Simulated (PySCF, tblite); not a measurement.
# C3H9GeNO: geometry, infrared bands and NMR shifts

What infrared bands and NMR shifts should C3H9GeNO (`C/C(CO)=[N]\[GeH3]`) show?

The runs use tblite 0.8.0 and PySCF 2.14.0, with density-fitted response routines of our own; the level of theory stands in each step. All values are computed, except where a source is named. Atoms count from 0, in the outputs and in this text.

## Step 1: The starting structure

15 atoms, charge 0, multiplicity 1; geometry from: force field or distance geometry start.

Bonds of the start (Å): C0–C1 1.48, C1–C2 1.48, C2–O3 1.40, C1–N4 1.28, N4–Ge5 1.86, C0–H6 1.12, C0–H7 1.11, C0–H8 1.13, C2–H9 1.10, C2–H10 1.11, O3–H11 0.99, Ge5–H12 1.52, Ge5–H13 1.57, Ge5–H14 1.54.

## Step 2: Optimising the geometry with GFN2-xTB

Job settings and geometry (Å):

```
{"job": {"kind": "relax", "xc": "GFN2-xTB", "basis": "xTB"}, "charge": 0, "multiplicity": 1}
C     -0.172600    -1.135900    -0.630000
C     -0.408300     0.041000     0.236700
C     -1.758500     0.439100     0.699200
O     -2.515900     0.729800    -0.447300
N      0.572200     0.746800     0.661500
Ge     2.320400     0.349200     0.163700
H     -0.885400    -1.177400    -1.487600
H      0.851600    -1.177500    -1.050500
H     -0.310300    -2.114500    -0.090500
H     -2.232400    -0.328900     1.336100
H     -1.762400     1.378000     1.294000
H     -2.041400     1.471200    -0.904800
H      2.409300     0.124800    -1.334900
H      3.191000     1.584600     0.598200
H      2.738300    -0.922200     0.934200
```

Command:

```console
> OMP_NUM_THREADS=1 python probes_run.py task.json out
```

One launch serves the whole session: the jobs run in the order shown.

What it wrote:

```text
step      E/eV     max force
  0    -540.95456    2.597
  1    -541.11625    1.801
  2    -541.19089    0.694
  3    -541.23649    0.599
  4    -541.27938    0.415
  5    -541.30417    0.438
  6    -541.33145    0.355
  7    -541.34999    0.430
  8    -541.37144    0.371
  9    -541.38646    0.284
 10    -541.39865    0.223
 11    -541.40823    0.271
 12    -541.41702    0.272
 13    -541.42658    0.284
 14    -541.43668    0.332
 15    -541.44520    0.255
 16    -541.45151    0.235
 17    -541.45578    0.185
 18    -541.45851    0.156
 19    -541.46073    0.144
 20    -541.46256    0.139
 21    -541.46395    0.134
 22    -541.46515    0.104
 23    -541.46644    0.119
 24    -541.46790    0.114
 25    -541.46927    0.101
 26    -541.47033    0.089
 27    -541.47127    0.096
 28    -541.47241    0.092
 29    -541.47376    0.114
 30    -541.47496    0.073
 31    -541.47572    0.080
 32    -541.47617    0.060
 33    -541.47651    0.066
 34    -541.47675    0.050
 35    -541.47686    0.023
 36    -541.47692    0.022
 37    -541.47698    0.024
 38    -541.47705    0.022
 39    -541.47711    0.025
 40    -541.47716    0.020
 41    -541.47719    0.013
 42    -541.47721    0.011
 43    -541.47723    0.011
 44    -541.47726    0.013
 45    -541.47728    0.014
 46    -541.47730    0.013
 47    -541.47732    0.011
 48    -541.47733    0.010
 49    -541.47735    0.011
 50    -541.47737    0.017
 51    -541.47740    0.018
 52    -541.47743    0.015
 53    -541.47748    0.016
 54    -541.47754    0.021
 55    -541.47764    0.030
 56    -541.47779    0.033
 57    -541.47798    0.038
 58    -541.47820    0.041
 59    -541.47846    0.041
 60    -541.47873    0.047
 61    -541.47894    0.031
 62    -541.47907    0.025
 63    -541.47916    0.022
 64    -541.47926    0.034
 65    -541.47936    0.037
 66    -541.47939    0.046
 67    -541.47951    0.026
 68    -541.47957    0.024
 69    -541.47970    0.029
 70    -541.47981    0.036
 71    -541.47997    0.040
 72    -541.48013    0.035
 73    -541.48035    0.035
 74    -541.48061    0.048
 75    -541.48089    0.045
 76    -541.48111    0.055
 77    -541.48140    0.046
 78    -541.48172    0.041
 79    -541.48229    0.058
 80    -541.48262    0.054
 81    -541.48296    0.042
 82    -541.48314    0.060
 83    -541.48343    0.064
 84    -541.48371    0.051
 85    -541.48429    0.045
 86    -541.48440    0.026
 87    -541.48453    0.024
 88    -541.48470    0.025
 89    -541.48487    0.026
 90    -541.48511    0.030
 91    -541.48530    0.030
 92    -541.48544    0.031
 93    -541.48555    0.029
 94    -541.48566    0.028
 95    -541.48580    0.041
 96    -541.48596    0.027
 97    -541.48627    0.033
 98    -541.48645    0.046
 99    -541.48670    0.043
100    -541.48688    0.030
101    -541.48697    0.024
102    -541.48706    0.025
103    -541.48718    0.028
104    -541.48732    0.030
105    -541.48747    0.029
106    -541.48762    0.032
107    -541.48774    0.034
108    -541.48788    0.046
109    -541.48804    0.050
110    -541.48836    0.046
111    -541.48889    0.052
112    -541.48923    0.047
113    -541.48949    0.037
114    -541.48975    0.037
115    -541.49005    0.048
116    -541.49047    0.057
117    -541.49108    0.085
118    -541.49181    0.098
119    -541.49221    0.123
120    -541.49334    0.068
121    -541.49403    0.089
122    -541.49514    0.067
123    -541.49599    0.052
124    -541.49681    0.053
125    -541.49717    0.122
126    -541.49772    0.072
127    -541.49836    0.044
128    -541.49918    0.068
129    -541.49990    0.071
130    -541.50062    0.059
131    -541.50120    0.049
132    -541.50114    0.101
133    -541.50155    0.024
134    -541.50163    0.018
135    -541.50177    0.039
136    -541.50188    0.038
137    -541.50205    0.038
138    -541.50226    0.043
139    -541.50247    0.041
140    -541.50264    0.023
141    -541.50274    0.025
142    -541.50281    0.024
143    -541.50288    0.018
144    -541.50294    0.021
145    -541.50299    0.025
146    -541.50304    0.020
147    -541.50312    0.017
148    -541.50318    0.017
149    -541.50326    0.019
150    -541.50332    0.016
151    -541.50336    0.011
152    -541.50338    0.008
```

Step by step: (not every step is listed)

| step | energy from step 0 (eV) | largest force (eV/Å) |
| --- | --- | --- |
| 0 | 0.0000 | 2.5968 |
| 1 | -0.1617 | 1.8012 |
| 2 | -0.2363 | 0.6943 |
| 3 | -0.2819 | 0.5988 |
| 4 | -0.3248 | 0.4151 |
| 5 | -0.3496 | 0.4377 |
| 6 | -0.3769 | 0.3552 |
| 7 | -0.3954 | 0.4304 |
| 8 | -0.4169 | 0.3711 |
| 21 | -0.5094 | 0.1341 |
| 34 | -0.5222 | 0.0497 |
| 47 | -0.5228 | 0.0107 |
| 60 | -0.5242 | 0.0468 |
| 73 | -0.5258 | 0.0345 |
| 86 | -0.5298 | 0.0264 |
| 99 | -0.5321 | 0.0434 |
| 112 | -0.5347 | 0.0474 |
| 125 | -0.5426 | 0.1219 |
| 138 | -0.5477 | 0.0430 |
| 147 | -0.5486 | 0.0166 |
| 148 | -0.5486 | 0.0166 |
| 149 | -0.5487 | 0.0188 |
| 150 | -0.5488 | 0.0162 |
| 151 | -0.5488 | 0.0108 |
| 152 | -0.5488 | 0.0081 |

Distances of close pairs at the start and the end, largest changes first:

| bond | before (Å) | after (Å) | change (Å) |
| --- | --- | --- | --- |
| Ge5–H13 | 1.573 | 1.491 | -0.082 |
| N4–Ge5 | 1.861 | 1.801 | -0.059 |
| Ge5–H14 | 1.544 | 1.490 | -0.054 |
| C1–C2 | 1.482 | 1.520 | +0.039 |
| C0–H8 | 1.126 | 1.090 | -0.036 |
| O3–H11 | 0.992 | 0.963 | -0.029 |
| C0–H6 | 1.116 | 1.088 | -0.028 |
| C1–N4 | 1.281 | 1.256 | -0.025 |

The final coordinates are the input of the step that follows.

## Step 3: Infrared spectrum with GFN2-xTB

Job settings and geometry (Å):

```
{"job": {"kind": "ir", "xc": "GFN2-xTB", "basis": "xTB"}, "charge": 0, "multiplicity": 1}
C     -0.395222    -1.103803    -0.906783
C     -0.316164    -0.041120     0.145192
C     -1.657789     0.384607     0.720018
O     -2.623024     0.659958    -0.268043
N      0.720582     0.510164     0.590011
Ge     2.495069     0.361602     0.318819
H     -1.205946    -0.882864    -1.598224
H      0.548558    -1.186312    -1.441515
H     -0.619433    -2.056021    -0.427167
H     -2.064181    -0.447029     1.304478
H     -1.505378     1.241490     1.387672
H     -2.349467     1.444321    -0.756035
H      3.011556    -0.534071    -0.779968
H      2.928433     1.764533     0.060574
H      3.027992    -0.107465     1.629059
```

What it wrote:

```text
mode    cm-1     km/mol
  1      43.7      4.66
  2      84.2      0.93
  3     102.6      0.39
  4     134.9      1.62
  5     161.2      3.30
  6     261.0      5.47
  7     290.3     12.36
  8     367.6    160.77
  9     436.1     17.76
 10     495.1     44.62
 11     581.2    151.82
 12     590.6    114.88
 13     627.1     30.51
 14     776.4    437.14
 15     831.6    114.55
 16     834.8    124.05
 17     860.9     22.90
 18     888.2      8.97
 19     996.3      8.77
 20    1025.0     43.04
 21    1088.5     54.52
 22    1137.5     25.20
 23    1194.3     55.80
 24    1291.9      9.49
 25    1322.3     69.92
 26    1370.6     29.35
 27    1443.5      3.77
 28    1448.2      9.84
 29    1456.1     13.40
 30    1741.1    279.76
 31    1900.3    328.43
 32    2052.0    333.66
 33    2092.1    434.46
 34    2915.5     44.64
 35    2953.5     13.17
 36    3008.1      9.59
 37    3024.3     12.96
 38    3032.9     20.94
 39    3550.2      9.35
```

The strongest bands and the atoms that carry them (share of the mass-weighted mode):

| cm⁻¹ | km/mol | atoms |
| --- | --- | --- |
| 368 | 160.8 | H11 61 %, O3 13 % |
| 581 | 151.8 | H14 34 %, H13 24 %, H12 15 %, N4 12 % |
| 776 | 437.1 | H13 37 %, H14 37 %, H12 22 % |
| 835 | 124.0 | H13 53 %, H12 29 %, H14 13 % |
| 1741 | 279.8 | C1 57 %, N4 41 % |
| 1900 | 328.4 | H12 93 % |
| 2052 | 333.7 | H13 51 %, H14 43 % |
| 2092 | 434.5 | H14 53 %, H13 45 % |

## Step 4: Nuclear shieldings: PBE0/pcSseg-1

The job, as its differences from that of step 3:

```diff
@@ -1,2 +1,2 @@
-{"job": {"kind": "ir", "xc": "GFN2-xTB", "basis": "xTB"}, "charge": 0, "multiplicity": 1}
+{"job": {"kind": "nmr", "xc": "PBE0", "basis": "pcSseg-1"}, "charge": 0, "multiplicity": 1}
 C     -0.395222    -1.103803    -0.906783
```

With the program's defaults for keys left out, this is: GIAO PBE0/pcSseg-1 NMR shielding, non-relativistic, gas phase.

What it wrote:

```text
coarse grid: 55504 points
cycle   1  E = -2325.7509475310  dE =  2.842e-03  |g| = 1.082e+00  |ddm| = 3.502e+00
cycle   2  E = -2325.6200115241  dE =  1.309e-01  |g| = 1.327e+00  |ddm| = 1.507e+00
cycle   3  E = -2325.8694234872  dE = -2.494e-01  |g| = 2.469e-01  |ddm| = 1.065e+00
cycle   4  E = -2325.8802167309  dE = -1.079e-02  |g| = 9.400e-02  |ddm| = 2.293e-01
cycle   5  E = -2325.8818193984  dE = -1.603e-03  |g| = 2.345e-02  |ddm| = 9.126e-02
cycle   6  E = -2325.8819163875  dE = -9.699e-05  |g| = 4.910e-03  |ddm| = 1.924e-02
cycle   7  E = -2325.8819198332  dE = -3.446e-06  |g| = 1.036e-03  |ddm| = 4.022e-03
final grid: 117216 points
cycle   8  E = -2325.8818916114  dE =  1.282e-07  |g| = 1.357e-03  |ddm| = 2.477e-03
cycle   9  E = -2325.8818912039  dE =  4.075e-07  |g| = 1.951e-03  |ddm| = 2.556e-03
cycle  10  E = -2325.8818920182  dE = -8.142e-07  |g| = 2.105e-04  |ddm| = 1.478e-03
cycle  11  E = -2325.8818920275  dE = -9.284e-09  |g| = 3.727e-05  |ddm| = 1.885e-04
cycle  12  E = -2325.8818920277  dE = -2.801e-10  |g| = 8.475e-06  |ddm| = 3.788e-05
converged SCF energy = -2325.8818920277

GIAO shielding tensors (ppm)
atom      isotropic    diamagn.    paramagn.     s11        s22        s33       span
  0 C      163.994     251.560     -87.566    145.104    160.085    186.792     41.688
  1 C       -3.278     256.235    -259.513    -96.691    -31.838    118.694    215.385
  2 C      108.810     245.427    -136.617     84.372    110.219    131.839     47.467
  3 O      295.525     387.613     -92.088    273.237    293.663    319.674     46.436
  4 N      -98.644     334.232    -432.876   -447.827   -101.229    253.124    700.951
  5 Ge    1516.520    2756.574   -1240.054   1424.612   1467.732   1657.217    232.605
  6 H       28.591      30.277      -1.686     24.087     29.275     32.412      8.325
  7 H       29.946      31.981      -2.036     25.151     30.984     33.702      8.551
  8 H       29.869      30.143      -0.275     26.707     27.771     35.128      8.420
  9 H       27.412      29.160      -1.748     24.845     26.903     30.487      5.642
 10 H       27.456      30.310      -2.854     23.305     27.523     31.540      8.234
 11 H       31.019      32.323      -1.304     23.242     27.846     41.970     18.728
 12 H       26.674      29.194      -2.521     19.940     22.767     37.315     17.376
 13 H       27.099      29.449      -2.350     20.773     22.458     38.065     17.292
 14 H       27.236      29.341      -2.104     20.967     22.467     38.274     17.307
```

It took 41 s on 1 thread of Arm Neoverse N1, shared host; peak memory 0.84 GiB.

Shifts follow as δ = σ(reference) − σ, with reference shieldings (ppm) from runs at the same level and on the same kind of geometry: 1H TMS 31.72, 13C TMS 186.9, 15N NH3 267.7, 17O H2O 336.1, 73Ge GeMe4 1331. The references are single molecules in the gas phase, so shifts against H2O, NH3, PH3, H3PO4 or CFCl3 are not on the usual liquid scales and can be off by tens of ppm. Atoms listed in one row are averaged.

| atoms | environment | σ (ppm) | δ (ppm) |
| --- | --- | --- | --- |
| C1 | C=N carbon | -3.3 | 190.2 |
| C2 | sp3 CH2 bonded to O | 108.8 | 78.1 |
| C0 | methyl carbon | 164.0 | 22.9 |
| H12, H13, H14 | hydrogen on a germanium bonded to N | 27.00 | 4.71 |
| H9, H10 | hydrogen on an sp3 CH2 bonded to O | 27.43 | 4.28 |
| H6, H7, H8 | hydrogen on a methyl carbon | 29.47 | 2.25 |
| H11 | hydrogen on an alcohol oxygen | 31.02 | 0.70 |
| O3 | alcohol oxygen | 295.5 | 40.6 |
| N4 | imine nitrogen | -98.6 | 366.4 |
| Ge5 | germanium bonded to N, 3 H | 1517 | -186 |

The run also stored atomic charges by several schemes (e):

| atoms | Mulliken | IAO | Hirshfeld | ESP fit |
| --- | --- | --- | --- | --- |
| C0 | -0.20 | -0.47 | -0.13 | -0.27 |
| C1 | -0.04 | 0.19 | 0.10 | 0.51 |
| C2 | 0.13 | -0.07 | -0.01 | 0.12 |
| O3 | -0.46 | -0.55 | -0.22 | -0.61 |
| N4 | -0.65 | -0.53 | -0.25 | -0.68 |
| Ge5 | 0.44 | 0.61 | 0.34 | 0.45 |

Mayer bond orders: C0–C1 1.01, C1–C2 0.97, C2–O3 0.94, C1–N4 1.89, N4–Ge5 0.91.

## Step 5: Summary of results

```
                                                              quantity                       value
                             strongest single infrared mode (GFN2-xTB)        776 cm⁻¹, 437 km/mol
                                          zero-point energy (GFN2-xTB)               69.2 kcal/mol
                                13C shifts against TMS (PBE0/pcSseg-1)       190.2, 78.1, 22.9 ppm
1H shifts against TMS (PBE0/pcSseg-1, means over atoms taken as alike)  4.71, 4.28, 2.25, 0.70 ppm
                                17O shifts against H2O (PBE0/pcSseg-1)                    40.6 ppm
                                15N shifts against NH3 (PBE0/pcSseg-1)                   366.4 ppm
                             73Ge shifts against GeMe4 (PBE0/pcSseg-1)                    -186 ppm
```

What this shows: The optimisation took 152 steps and gained 0.549 eV; among the close pairs (by a distance rule), Ge5–H13 changed most, from 1.573 to 1.491 Å. No mode is imaginary among the 39: a minimum at this level. The strongest single mode, at 776 cm⁻¹, moves mainly H13 and H14. Unscaled tight-binding wavenumbers are off by several per cent, some by more. Its intensities can rank the bands wrongly. At PBE0/pcSseg-1: The largest span, 701 ppm, is at N4, where the paramagnetic term is -433 ppm. Spin-orbit coupling is left out, which matters for shieldings and couplings at and beside the heavy atoms.
